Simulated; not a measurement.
This script for the program, Python API starts 2 runs on C₂H₇N₂Si, SMILES N=C[CH]N[SiH3]. What input does the engine get in each?

`run_spin.py`
```python
# -*- coding: utf-8 -*-
"""Vertical spin-state energies of C2H7N2Si."""

import dft as az

GEOMETRY = """
N    -2.01380    0.87650   -0.57550
C    -1.57010    0.23090    0.44020
C    -0.69280   -0.96880    0.25110
N     0.62740   -0.75160    0.84090
Si    1.69250    0.15070   -0.29720
H    -2.60920    1.70760   -0.44840
H    -1.81240    0.56280    1.44550
H    -0.64190   -1.30770   -0.80940
H     1.06050   -1.69320    0.97160
H     3.02100    0.32010    0.30940
H     1.82550   -0.60120   -1.55430
H     1.11330    1.47390   -0.57390
"""

molecule = az.Crystal.molecule()
for line in GEOMETRY.strip().splitlines():
    symbol, *xyz = line.split()
    molecule = molecule.atom(symbol, [float(v) for v in xyz])

job = molecule.calculation()
job = job.basis(gaussian="6-31G*")
job = job.functional("pbe", dispersion="d4")
found = {}
for unpaired in [1, 3]:
    data = job.spin("collinear", total=unpaired).run(threads=1, pin="off").report
    s = unpaired / 2
    found[unpaired] = data["free_energy_ev"]
    print(f"2S+1 = {unpaired + 1}: E = {found[unpaired]:.5f} eV, <S^2> = {abs(data['mean_field']['state']['spin_squared']):.3f} (pure state {s * (s + 1):.2f})")
lowest = min(found, key=found.get)
for unpaired, e in found.items():
    print(f"multiplicity {unpaired + 1}: {96.485332 * (e - found[lowest]):.1f} kJ/mol above the lowest")
```

Run 1:
```yaml
crystal:
  periodic: [false, false, false]
  atoms:
    - { symbol: "N", position_ang: [-2.0138, 0.8765, -0.5755] }
    - { symbol: C, position_ang: [-1.5701, 0.2309, 0.4402] }
    - { symbol: C, position_ang: [-0.6928, -0.9688, 0.2511] }
    - { symbol: "N", position_ang: [0.6274, -0.7516, 0.8409] }
    - { symbol: Si, position_ang: [1.6925, 0.1507, -0.2972] }
    - { symbol: H, position_ang: [-2.6092, 1.7076, -0.4484] }
    - { symbol: H, position_ang: [-1.8124, 0.5628, 1.4455] }
    - { symbol: H, position_ang: [-0.6419, -1.3077, -0.8094] }
    - { symbol: H, position_ang: [1.0605, -1.6932, 0.9716] }
    - { symbol: H, position_ang: [3.021, 0.3201, 0.3094] }
    - { symbol: H, position_ang: [1.8255, -0.6012, -1.5543] }
    - { symbol: H, position_ang: [1.1133, 1.4739, -0.5739] }
basis:
  gaussian:
    orbitals: "6-31G*"
hamiltonian:
  xc: pbe
  dispersion: d4
magnetization:
  spin_polarized: true
  initial_magnetization: 1.0
```

Run 2, against run 1:
```diff
-  initial_magnetization: 1.0
+  initial_magnetization: 3.0
```

```console
$ python run_spin.py
2S+1 = 2: E = -13032.07526 eV, <S^2> = 0.756 (pure state 0.75)
2S+1 = 4: E = -13027.81168 eV, <S^2> = 3.754 (pure state 3.75)
multiplicity 2: 0.0 kJ/mol above the lowest
multiplicity 4: 411.4 kJ/mol above the lowest
```

In order: multiplicity 2 (+0.00 eV) and multiplicity 4 (+4.26 eV), all at the one geometry.

Total energies depend on the basis set; only differences at equal settings carry meaning. The geometry is a force-field or estimated start, not a minimum of this method, and the basis set is short of its limit. All parts are taken at fixed geometry, without zero-point energy. The species is open-shell (spin multiplicity 2). Timing: 16 s on 1 thread of Arm Neoverse V2, with other jobs on the host, peak memory 0.24 GiB.

(A comment or docstring line of the script was reworded after the run, the code is as it ran; lines on the test bed's own set-up are left out of the output.)
